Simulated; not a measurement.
# Ga3Cu: what a guessed cell relaxes into, part 2 of 2

Aim: relax a trial structure of Ga3Cu and see where it ends.

DFT PBE, scalar-relativistic, plane waves, PAW.

### Step 4. Relaxation on the finer mesh

The end of the coarse run is made exact in the group found at a tolerance of 0.06 Å and reduced to its primitive cell.

File input.yaml:

```yaml
crystal:
  lattice:
    - [2.1564323529, 1.2450167994, 4.2966625071]
    - [-2.1564323529, 1.2450167994, 4.2966625071]
    - [0.0, -2.4900335988, 4.2966625071]
  atoms:
    - { symbol: Ga, position: [0.5, 0.5, 0.5] }
    - { symbol: Ga, position: [0.2652579471, 0.2652579471, 0.2652579471] }
    - { symbol: Ga, position: [0.7347420529, 0.7347420529, 0.7347420529] }
    - { symbol: Cu, position: [0.0, 0.0, 0.0] }
basis:
  ecutwfc: 420
kpoints:
  mp_grid: { grid: [12, 12, 12] }
hamiltonian:
  xc: pbe
scf:
  occupations: { method: gaussian, width: 0.1 }
output:
  forces: true
  stress: true
  eigenvalues: true
  write_density: true
  write_potential: true
  elf: true
  volumetric_format: npy
relax:
  adjacent_minimum: "off"
  f_tol: 0.01
  max_steps: 80
  cell: { stress_tol: 0.05 }
```

Run with:

```bash
$ dft run input.yaml --threads 1 --pin off --max-ram 2560MiB --backend cpu --events-out ev --progress --plain --runs-dir out
```

The program printed:

```text
Warning: RAYON_NUM_THREADS=1 ignored (pool sized by the plan → 1); use --threads N
Engine: dft, x86_64-unknown-linux-gnu
Pseudopotentials: kind: paw
Pseudopotential: Ga, paw, valence charge 13, recommended cutoff 420 eV (normal), Ga.paw
Pseudopotential: Cu, paw, valence charge 19, recommended cutoff 420 eV (normal), Cu.paw
Functional definition: PBE
  parameter kappa = 0.804
  parameter beta = 0.06672455060314922
  exchange = pbe_x(kappa = kappa, mu = beta*pi^2/3)
  correlation = pbe_c(beta = beta)
Crystal: 4 atoms, lattice volume = 69.214 Å³
Basis set: ecut = 420 eV, 1311 PW (Γ), exchange–correlation on 72×72×72 points (8 copies of the dense FFT grid, shifted against one another)
Bands: 35, of which v1, the nominal top of the filled ones, is band 29 counted from 1 (28 counted from 0)
Symmetry: 12 space group operations
Space group: R-3m (ITA 166), of the structure as read, at distance tolerance 4.1e-5 Å
k-points: 189 of 1728
Non-local potential: Ga, projectors of the file, l = 0: 2, l = 1: 2, l = 2: 3, l = 3: 1
Non-local potential: Cu, projectors of the file, l = 0: 3, l = 1: 2, l = 2: 3, l = 3: 1
PAW form: soft (Blöchl's): semilocal exchange-correlation on the pseudo side does not see the compensation charge
PAW one-centre angular grid: Ga, 590 points (default); XC on 64 Gauss nodes
PAW one-centre angular grid: Cu, 590 points (default); XC on 64 Gauss nodes
Initial density: superposition of atomic densities (neutral atoms: chi_scale 0, normalization atom), corrected by the library's trained network
Initial wavefunctions: pseudopotential atomic-orbital guess
Functional: x = pbe(κ = 0.804, μ = 0.2195149727645171), c = pbe(β = 0.06672455060314922)
SCF iter   1: F=—  HF=-17973.849493 eV  |F-HF|=—  |Δ(HF+E_count)|=         —  Δρ=1.73e-3  dr2=2.43e-3  ethr=1.77e-3  ⟨swp⟩=5.3  Hψ=22517  notcnv=0  defer=18
preconditioner: auto → Kerker (q_TF=auto, 2.649 Å⁻¹)  [metal: Δε(μ)=0.009 eV  Ē_g=14.074 eV  σ=0.100 eV  W_gap=0.05  n_scr=20 (ndim 8)  ℏωp=31.6 eV  f_vac=0.000  D(μ)=1.93/eV (n_scr^D=14)]
SCF iter   2: F=—  HF=-17973.849285 eV  |F-HF|=—  |Δ(HF+E_count)|=   2.08e-4  Δρ=9.35e-4  dr2=9.63e-4  ethr=4.19e-6  ⟨swp⟩=2.0  Hψ=12903  notcnv=0  defer=21
SCF iter   3: F=—  HF=-17973.849189 eV  |F-HF|=—  |Δ(HF+E_count)|=   9.57e-5  Δρ=5.03e-4  dr2=2.19e-4  ethr=1.66e-6  ⟨swp⟩=2.4  Hψ=10793  notcnv=0  defer=21
SCF iter   4: F=—  HF=-17973.849108 eV  |F-HF|=—  |Δ(HF+E_count)|=   8.11e-5  Δρ=1.49e-4  dr2=2.22e-5  ethr=3.77e-7  ⟨swp⟩=2.0  Hψ=11082  notcnv=0  defer=21
SCF iter   5: F=—  HF=-17973.849106 eV  |F-HF|=—  |Δ(HF+E_count)|=   1.60e-6  Δρ=5.40e-5  dr2=2.19e-6  ethr=3.83e-8  ⟨swp⟩=2.0  Hψ=10988  notcnv=0  defer=21
SCF iter   6: F=—  HF=-17973.849107 eV  |F-HF|=—  |Δ(HF+E_count)|=   1.19e-7  Δρ=4.34e-5  dr2=7.94e-7  ethr=3.77e-9  ⟨swp⟩=2.0  Hψ=11090  notcnv=0  defer=21
SCF iter   7: F=—  HF=-17973.849106 eV  |F-HF|=—  |Δ(HF+E_count)|=   1.44e-7  Δρ=1.31e-5  dr2=1.06e-7  ethr=1.37e-9  ⟨swp⟩=2.9  Hψ=12684  notcnv=0  defer=21
SCF iter   8: F=-17973.849106 eV  HF=-17973.849106 eV  |F-HF|=8.10e-9  |Δ(HF+E_count)|=   3.58e-9  Δρ=4.10e-6  dr2=1.10e-8  ethr=1.72e-10  ⟨swp⟩=10.1  Hψ=40914  notcnv=0
SCF 1 converged in 8 iterations: F = -17973.849106 eV  dr2 = 1.10e-8
relax step   1: F+E_penalty+E_count = -17973.84910638 eV  Δ(F+E_penalty+E_count) = +0.000e0 eV  max|allowed force component| = 4.368e-2 eV/Å  Δτ_max = 0.0000 Å  P = -0.208 GPa  Ω = 69.214 Å³  (8 SCF iters, dr2 threshold 1.00e-7 eV, accepted)
Crystal: 4 atoms, lattice volume = 69.751 Å³
Basis set: ecut = 420 eV, 1353 PW (Γ), exchange–correlation on 72×72×72 points (8 copies of the dense FFT grid, shifted against one another)
Initial density: handed on by an earlier stage of this run
Initial wavefunctions: those handed on with the density
iter 1 solved again at ethr=2.33e-6 eV; its pass at ethr=3.10e-3 eV (dr2=1.35e-3 eV) is discarded
SCF iter   1: F=—  HF=-17973.865664 eV  |F-HF|=—  |Δ(HF+E_count)|=         —  Δρ=1.48e-3  dr2=1.37e-3  ethr=2.33e-6  ⟨swp⟩=2.0  Hψ=36248  notcnv=0
preconditioner: auto → Kerker (q_TF=auto, 2.646 Å⁻¹)  [metal: Δε(μ)=0.028 eV  Ē_g=14.060 eV  σ=0.100 eV  W_gap=0.15  n_scr=20 (ndim 8)  ℏωp=31.4 eV  f_vac=0.000  D(μ)=1.84/eV (n_scr^D=14)]
SCF iter   2: F=—  HF=-17973.865521 eV  |F-HF|=—  |Δ(HF+E_count)|=   1.42e-4  Δρ=7.88e-4  dr2=4.79e-4  ethr=2.33e-6  ⟨swp⟩=1.4  Hψ=6688  notcnv=0
SCF iter   3: F=—  HF=-17973.865471 eV  |F-HF|=—  |Δ(HF+E_count)|=   4.99e-5  Δρ=3.88e-4  dr2=1.32e-4  ethr=8.25e-7  ⟨swp⟩=2.0  Hψ=8003  notcnv=0
SCF iter   4: F=—  HF=-17973.865447 eV  |F-HF|=—  |Δ(HF+E_count)|=   2.44e-5  Δρ=1.44e-4  dr2=9.91e-6  ethr=2.28e-7  ⟨swp⟩=2.0  Hψ=7915  notcnv=0
iter 5 did not close the SCF: its close was put off for the readings that it lacked (scf_convergence_deferred on its scf_iter line)
SCF iter   5: F=-17973.865445 eV  HF=-17973.865445 eV  |F-HF|=1.50e-7  |Δ(HF+E_count)|=   2.07e-6  Δρ=1.48e-5  dr2=3.48e-7  ethr=1.71e-8  ⟨swp⟩=2.0  Hψ=8307  notcnv=0
SCF iter   6: F=-17973.865445 eV  HF=-17973.865445 eV  |F-HF|=5.92e-8  |Δ(HF+E_count)|=   7.88e-8  Δρ=9.68e-6  dr2=9.13e-8  ethr=6.00e-10  ⟨swp⟩=6.3  Hψ=46384  notcnv=0
the search or the solves at the SCF's close seem to have found levels that the self-consistency loop had missed (the run counts 1). By its estimate they hold under 1e-12 electrons; where the run keeps them, the occupations were computed again with them
SCF 2 converged in 6 iterations: F = -17973.865445 eV  dr2 = 9.13e-8
relax step   2: F+E_penalty+E_count = -17973.86544481 eV  Δ(F+E_penalty+E_count) = -1.634e-2 eV  max|allowed force component| = 5.368e-2 eV/Å  Δτ_max = 0.0140 Å  P = -0.503 GPa  Ω = 69.751 Å³  energy of the carried Pulay correction = -1.964e-4 eV  (6 SCF iters, dr2 threshold 4.00e-7 eV, accepted)
Crystal: 4 atoms, lattice volume = 70.270 Å³
Basis set: ecut = 420 eV, 1365 PW (Γ), exchange–correlation on 72×72×72 points (8 copies of the dense FFT grid, shifted against one another)
iter 1 solved again at ethr=1.12e-5 eV; its pass at ethr=3.10e-3 eV (dr2=6.52e-3 eV) is discarded
SCF iter   1: F=—  HF=-17973.913060 eV  |F-HF|=—  |Δ(HF+E_count)|=         —  Δρ=3.35e-3  dr2=6.53e-3  ethr=1.12e-5  ⟨swp⟩=2.2  Hψ=42833  notcnv=0
preconditioner: auto → Kerker (q_TF=auto, 2.642 Å⁻¹)  [metal: Δε(μ)=0.012 eV  Ē_g=14.071 eV  σ=0.100 eV  W_gap=0.07  n_scr=20 (ndim 8)  ℏωp=31.3 eV  f_vac=0.000  D(μ)=1.53/eV (n_scr^D=14)]
SCF iter   2: F=—  HF=-17973.912347 eV  |F-HF|=—  |Δ(HF+E_count)|=   7.13e-4  Δρ=1.89e-3  dr2=3.27e-3  ethr=1.12e-5  ⟨swp⟩=1.1  Hψ=6874  notcnv=0
SCF iter   3: F=—  HF=-17973.912000 eV  |F-HF|=—  |Δ(HF+E_count)|=   3.47e-4  Δρ=7.48e-4  dr2=3.79e-4  ethr=5.63e-6  ⟨swp⟩=2.9  Hψ=11204  notcnv=0
SCF iter   4: F=—  HF=-17973.911879 eV  |F-HF|=—  |Δ(HF+E_count)|=   1.21e-4  Δρ=3.40e-4  dr2=7.71e-5  ethr=6.53e-7  ⟨swp⟩=2.0  Hψ=11802  notcnv=0
SCF iter   5: F=—  HF=-17973.911860 eV  |F-HF|=—  |Δ(HF+E_count)|=   1.89e-5  Δρ=6.37e-5  dr2=5.71e-6  ethr=1.33e-7  ⟨swp⟩=2.0  Hψ=11260  notcnv=0
SCF iter   6: F=—  HF=-17973.911859 eV  |F-HF|=—  |Δ(HF+E_count)|=   8.46e-7  Δρ=5.40e-5  dr2=1.99e-6  ethr=9.84e-9  ⟨swp⟩=2.0  Hψ=11478  notcnv=0
SCF iter   7: F=-17973.911859 eV  HF=-17973.911859 eV  |F-HF|=2.04e-7  |Δ(HF+E_count)|=   1.85e-7  Δρ=2.16e-5  dr2=2.77e-7  ethr=6.90e-10  ⟨swp⟩=8.4  Hψ=57505  notcnv=0
SCF 3 converged in 7 iterations: F = -17973.911859 eV  dr2 = 2.77e-7
relax step   3: F+E_penalty+E_count = -17973.91185906 eV  Δ(F+E_penalty+E_count) = -4.641e-2 eV  max|allowed force component| = 3.252e-2 eV/Å  Δτ_max = 0.0386 Å  P = -0.487 GPa  Ω = 70.270 Å³  energy of the carried Pulay correction = -3.848e-4 eV  (7 SCF iters, dr2 threshold 4.00e-7 eV, accepted)
[... 13 lines left out ...]
relax step   4: F+E_penalty+E_count = -17973.91731096 eV  Δ(F+E_penalty+E_count) = -5.452e-3 eV  max|allowed force component| = 6.232e-2 eV/Å  Δτ_max = 0.0405 Å  P = +1.317 GPa  Ω = 69.295 Å³  energy of the carried Pulay correction = -2.986e-5 eV  (8 SCF iters, dr2 threshold 4.00e-7 eV, accepted)
[... 13 lines left out ...]
relax step   5: F+E_penalty+E_count = -17973.92280955 eV  Δ(F+E_penalty+E_count) = -5.499e-3 eV  max|allowed force component| = 4.111e-4 eV/Å  Δτ_max = 0.0074 Å  P = -0.081 GPa  Ω = 70.785 Å³  energy of the carried Pulay correction = -5.701e-4 eV  (8 SCF iters, dr2 threshold 4.00e-7 eV, accepted)
[... 11 lines left out ...]
relax step   6: F+E_penalty+E_count = -17973.92286136 eV  Δ(F+E_penalty+E_count) = -5.181e-5 eV  max|allowed force component| = 2.053e-3 eV/Å  Δτ_max = 0.0002 Å  P = -0.008 GPa  Ω = 70.708 Å³  energy of the carried Pulay correction = -5.424e-4 eV  (6 SCF iters, dr2 threshold 2.18e-8 eV, accepted)
[... 13 lines left out ...]
relax step   7: F+E_penalty+E_count = -17973.92653371 eV  Δ(F+E_penalty+E_count) = -3.672e-3 eV  max|allowed force component| = 1.545e-3 eV/Å  Δτ_max = 0.0000 Å  P = +0.131 GPa  Ω = 70.708 Å³  stress off target by 3.78e-1 GPa  SCF on the basis re-selected at this cell (its energy is not comparable with the rows above)  (9 SCF iters)
[... 13 lines left out ...]
relax step   8: F+E_penalty+E_count = -17973.92779134 eV  Δ(F+E_penalty+E_count) = -1.258e-3 eV  max|allowed force component| = 4.971e-3 eV/Å  Δτ_max = 0.0058 Å  P = +0.024 GPa  Ω = 71.147 Å³  energy of the carried Pulay correction = -1.375e-4 eV  (6 SCF iters, dr2 threshold 3.58e-7 eV, accepted)
[... 12 lines left out ...]
relax step   9: F+E_penalty+E_count = -17973.92794129 eV  Δ(F+E_penalty+E_count) = -1.499e-4 eV  max|allowed force component| = 7.985e-4 eV/Å  Δτ_max = 0.0010 Å  P = -0.011 GPa  Ω = 71.284 Å³  energy of the carried Pulay correction = -1.779e-4 eV  (6 SCF iters, dr2 threshold 3.70e-8 eV, accepted)
Basis set: ecut = 420 eV, 1391 PW (Γ), exchange–correlation on 80×80×80 points (8 copies of the dense FFT grid, shifted against one another)
iter 1 solved again at ethr=1.95e-8 eV; its pass at ethr=3.10e-3 eV (dr2=1.13e-5 eV) is discarded
SCF iter   1: F=—  HF=-17973.927138 eV  |F-HF|=—  |Δ(HF+E_count)|=         —  Δρ=4.38e-4  dr2=2.93e-6  ethr=1.95e-8  ⟨swp⟩=3.0  Hψ=41813  notcnv=0
preconditioner: auto → Kerker (q_TF=auto, 2.636 Å⁻¹)  [metal: Δε(μ)=0.020 eV  Ē_g=14.093 eV  σ=0.100 eV  W_gap=0.11  n_scr=22 (ndim 8)  ℏωp=31.1 eV  f_vac=0.000  D(μ)=1.85/eV (n_scr^D=14)]
SCF iter   2: F=—  HF=-17973.927856 eV  |F-HF|=—  |Δ(HF+E_count)|=   7.18e-4  Δρ=2.23e-4  dr2=7.68e-7  ethr=5.05e-9  ⟨swp⟩=2.0  Hψ=8346  notcnv=0
SCF iter   3: F=—  HF=-17973.928105 eV  |F-HF|=—  |Δ(HF+E_count)|=   2.49e-4  Δρ=1.00e-5  dr2=2.67e-8  ethr=1.32e-9  ⟨swp⟩=2.1  Hψ=8867  notcnv=0
SCF iter   4: F=—  HF=-17973.928105 eV  |F-HF|=—  |Δ(HF+E_count)|=   1.50e-7  Δρ=1.31e-6  dr2=9.61e-10  ethr=4.61e-11  ⟨swp⟩=2.0  Hψ=11705  notcnv=0
SCF iter   5: F=—  HF=-17973.928105 eV  |F-HF|=—  |Δ(HF+E_count)|=  1.24e-10  Δρ=5.78e-7  dr2=2.77e-10  ethr=1.66e-12  ⟨swp⟩=2.2  Hψ=11551  notcnv=0
SCF iter   6: F=—  HF=-17973.928105 eV  |F-HF|=—  |Δ(HF+E_count)|=  5.09e-11  Δρ=2.92e-7  dr2=9.16e-11  ethr=1.00e-12  ⟨swp⟩=2.2  Hψ=10678  notcnv=0
SCF iter   7: F=-17973.928105 eV  HF=-17973.928105 eV  |F-HF|=3.64e-12  |Δ(HF+E_count)|=  3.27e-11  Δρ=1.54e-7  dr2=2.21e-11  ethr=1.00e-12  ⟨swp⟩=5.1  Hψ=29222  notcnv=0
SCF 10 converged in 7 iterations: F = -17973.928105 eV  dr2 = 2.21e-11
relax step  10: F+E_penalty+E_count = -17973.92810505 eV  Δ(F+E_penalty+E_count) = -1.638e-4 eV  max|allowed force component| = 8.384e-4 eV/Å  Δτ_max = 0.0000 Å  P = -0.016 GPa  Ω = 71.284 Å³  stress off target by 2.00e-2 GPa  SCF on the basis re-selected at this cell (its energy is not comparable with the rows above)  (7 SCF iters)
basis re-selected at this cell: Δ(F+E_penalty+E_count) = -1.638e-4 eV, ΔP = -0.005 GPa vs the last step (what re-selecting the basis moved, of the pressure what is left beyond the Pulay correction that the steps carried, after the strain that the cell walked since its last selection, with what the two solves' SCF thresholds leave and, on support functions, any second-order correction that the steps lacked; it is no measure of the basis error at this ecutwfc). The dense FFT grid was sized anew with the basis: this SCF ran on 40×40×40 points, the steps before it on 36×36×36, so part of this shift can come from that change (see relax.cell in the input reference). This SCF's stress stands 2.00e-2 GPa from its target on what of the cell is left free (relax.cell.stress_tol is 5.00e-2 GPa) and its largest allowed force component is 8.38e-4 eV/Å (relax.f_tol is 1.00e-2 eV/Å): within both
SCF converged after 7 iterations
Free energy (F): -17973.928105 eV
Harris-Foulkes:  -17973.928105 eV  (|F-HF|=3.64e-12)
Internal energy: -17973.918847 eV  (E = F + TS)
E sigma→0 (E₀):  -17973.923476 eV
Entropy (-TS):   -0.009258 eV (-2.315 meV/atom)
Fermi energy:    10.279925 eV
--- Per-component energies (eV) ---
  E_band       = -570.812599
  E_kinetic    = 644.093315
  E_local      = -10648.000468  (includes V_loc(G=0)·N_el)
  E_nonlocal   = 1658.274211
  E_hartree    = 4868.578660
  E_xc         = -296.892740
  E_vxc        = -289.008664  (∫ρ·V_xc dr)
  E_paw        = -7621.990263  (= ΣΔE_a)
  E_vpaw       = -1673.328655  (= ΣTr[D̂ρ^β])
  E_aug_tail   = -0.000090  (compensation charges beyond the density's cutoff)
  E_ewald      = -6577.981471
  E_smearing   = -0.009258  (= −TS)
  E_closure    = 0.000000  (closes the sum)
  Σ components = -17973.928105   (vs F -17973.928105, Δ=0.00e0)
--- Forces (eV/Å), atoms counted from 1 ---
  atom   1  Ga     0.00000000    -0.00000000    -0.00000000
  atom   2  Ga    -0.00000000    -0.00000000    -0.00083841
  atom   3  Ga     0.00000000    -0.00000000     0.00083841
  atom   4  Cu     0.00000000     0.00000000    -0.00000000
  max |Σ_I F_I| component: 9.25e-18 eV/Å
--- Stress (GPa, compression-positive) ---
       -0.020034      -0.000000      -0.000000
       -0.000000      -0.020034       0.000000
       -0.000000       0.000000      -0.008464
  P = ⅓ Tr σ = -0.0162 GPa (-0.162 kbar)
--- Band table (eV; the first three rows and the last of 189) ---
  k-point 0: bands = ["-102.6297", "-60.0582", "-60.0582", "-59.9006", "-4.6765", "-4.6765", "-4.6234", "-4.6234", "-4.5656", "-4.5616", "-4.5616", "-4.5461", "-4.4296", "-4.4277", "-4.4277", "-4.3822", "-4.3822", "-4.3219", "-4.3219", "-0.3472", "5.5230", "5.9572", "6.5913", "6.5913", "7.2615", "7.2615", "8.0732", "12.6408", "12.7799", "12.7799", "12.9807", "12.9807", "13.2790", "13.2790", "13.6970"]
  k-point 1: bands = ["-102.6297", "-60.0582", "-60.0582", "-59.9006", "-4.6751", "-4.6747", "-4.6249", "-4.6191", "-4.5674", "-4.5584", "-4.5548", "-4.5406", "-4.4362", "-4.4330", "-4.4280", "-4.3838", "-4.3771", "-4.3295", "-4.3238", "-0.2597", "5.4508", "6.0501", "6.6119", "6.6163", "7.2507", "7.2905", "8.0804", "11.2225", "12.0205", "12.1888", "12.6665", "12.8135", "14.0231", "14.1442", "15.0123"]
  k-point 2: bands = ["-102.6297", "-60.0582", "-60.0582", "-59.9006", "-4.6720", "-4.6698", "-4.6256", "-4.6060", "-4.5685", "-4.5496", "-4.5366", "-4.5306", "-4.4532", "-4.4430", "-4.4293", "-4.3894", "-4.3703", "-4.3505", "-4.3293", "0.0026", "5.3774", "6.0435", "6.6709", "6.7394", "7.2219", "7.3968", "8.1204", "9.6809", "11.0105", "11.4352", "12.2691", "12.4844", "14.1029", "15.2886", "15.8812"]
  k-point 188: bands = ["-102.6297", "-60.0582", "-60.0582", "-59.9006", "-4.7132", "-4.7132", "-4.6521", "-4.5759", "-4.5759", "-4.5471", "-4.5471", "-4.4641", "-4.4635", "-4.4635", "-4.4167", "-4.3693", "-4.3693", "-4.3217", "-4.3217", "0.8643", "1.6799", "6.5784", "6.5784", "7.2538", "7.2538", "7.2784", "10.8536", "11.9216", "11.9216", "12.4730", "12.4730", "12.8392", "15.5211", "16.1927", "16.1927"]
--- Relaxed structure (8 steps of the walk, 8 accepted, 2 SCFs on fresh bases) ---
  F+E_penalty+E_count = -17973.92810505 eV   max|allowed force component| = 8.384e-4 eV/Å   (the final SCF, on the basis selected at the relaxed cell)
  cell:  # Å, volume = 71.2838 Å³
    - [2.054601829965102, 1.1862249196078498, 4.874663582964228]
    - [-2.054601829965102, 1.1862249196078498, 4.874663582964228]
    - [1.2313988041453539e-33, -2.372449839215699, 4.874663582964228]
  atoms:
    - { symbol: Ga, position: [0.5, 0.5, 0.5] }
    - { symbol: Ga, position: [0.27229476015238036, 0.27229476015238036, 0.27229476015238036] }
    - { symbol: Ga, position: [0.7277052398476198, 0.7277052398476198, 0.7277052398476197] }
    - { symbol: Cu, position: [6.623817202471771e-20, 6.623817202471774e-20, 6.623817202471783e-20] }
```

Run time: 2.3 min. Hardware: 1 thread of Intel Xeon 6975P-C (Granite Rapids), shared host; peak memory 0.68 GiB.

Step by step:

```csv
step,E - E(step 1) (eV/cell),largest force component (eV/Å),pressure (GPa),volume (Å³)
1,0.0000,0.0437,-0.21,69.21
2,-0.0163,0.0537,-0.50,69.75
3,-0.0628,0.0325,-0.49,70.27
4,-0.0682,0.0623,1.32,69.30
5,-0.0737,0.0004,-0.08,70.78
6,-0.0738,0.0021,-0.01,70.71
7,-0.0774,0.0015,0.13,70.71
8,-0.0787,0.0050,0.02,71.15
9,-0.0788,0.0008,-0.01,71.28
10,-0.0790,0.0008,-0.02,71.28
```

Step 1 is the start. Steps 7, 10 each repeat the geometry before them on a plane-wave basis chosen anew, so the energy can jump there without any move.

Lengths and angles in the start's conventional setting:

|  | before | after | change |
| --- | --- | --- | --- |
| a (Å) | 4.313 | 4.109 | -4.7 % |
| b (Å) | 4.313 | 4.109 | -4.7 % |
| c (Å) | 12.890 | 14.624 | +13.5 % |
| volume (Å³/atom) | 17.30 | 17.82 | +3.0 % |
| shortest distance (Å) | 2.640 | 2.535 | -4.0 % |
| space group (0.01 Å) | R-3m | R-3m | same |

The run keeps the 12 symmetry operations of the start, so it could not have lowered the symmetry.

The maps below are laid out on this run's own conventional cell (a, b, c = 4.109, 4.109, 14.624 Å).

Density in a lattice plane of the grid's cell (edges 4.11 and 14.62 Å, at 0.000 of the third edge), which holds Ga and Cu.

Ten even steps from '0' (0.06 e/Å³) to '9' (70.12 e/Å³):
```
000000
000000
000000
000000
200000
100000
000000
000000
000000
700000
000000
000000
000000
100000
200000
000000
000000
000000
000000
900000
```
Columns run along the first of these edges and rows up along the second, over one cell in 6 and 20 even steps from the bottom left corner. Atoms in the plane (fractional): Ga at (1.00, 0.50), Ga at (1.00, 0.27), Ga at (1.00, 0.73), Cu at (0.00, 0.00).

ELF in the same plane.

Values, 12 rows by 6 columns:
```
0.15 0.19 0.35 0.37 0.35 0.19
0.21 0.21 0.33 0.35 0.33 0.21
0.04 0.26 0.35 0.20 0.35 0.26
0.24 0.28 0.35 0.27 0.35 0.28
0.24 0.27 0.35 0.37 0.35 0.27
0.60 0.23 0.33 0.15 0.33 0.23
0.24 0.27 0.35 0.37 0.35 0.27
0.24 0.28 0.35 0.27 0.35 0.28
0.04 0.26 0.35 0.20 0.35 0.26
0.21 0.21 0.33 0.35 0.33 0.21
0.15 0.19 0.35 0.37 0.35 0.19
0.93 0.23 0.34 0.36 0.34 0.23
```
Columns run along the first of these edges and rows up along the second, over one cell in 6 and 12 even steps from the bottom left corner. Atoms in the plane (fractional): Ga at (1.00, 0.50), Ga at (1.00, 0.27), Ga at (1.00, 0.73), Cu at (0.00, 0.00).

Both are smooth fields of the valence electrons: close to the nuclei they are not physical.

### Step 5. What came out

This closing draws on all 2 parts. Changes of volume or cell count from the first structure of part 1.

```
                              quantity                                                                        value
symmetry at the end (tolerance 0.05 Å)                                                   space group R-3m (No. 166)
                     conventional cell  a = 4.109 Å, b = 4.109 Å, c = 14.624 Å, α = 90.00°, β = 90.00°, γ = 120.00°
                                volume                                                                17.82 Å³/atom
              energy over the elements                                                                +0.08 eV/atom
                       gap on the mesh                                                                 none (metal)
```

In words: The space group R-3m (No. 166) is kept, and the volume per atom grows by 3.2 % from the first guess. The formation energy is positive, so the separate elements lie lower. No finished test with a distortion of lower symmetry is shown, so the end may be a saddle point.
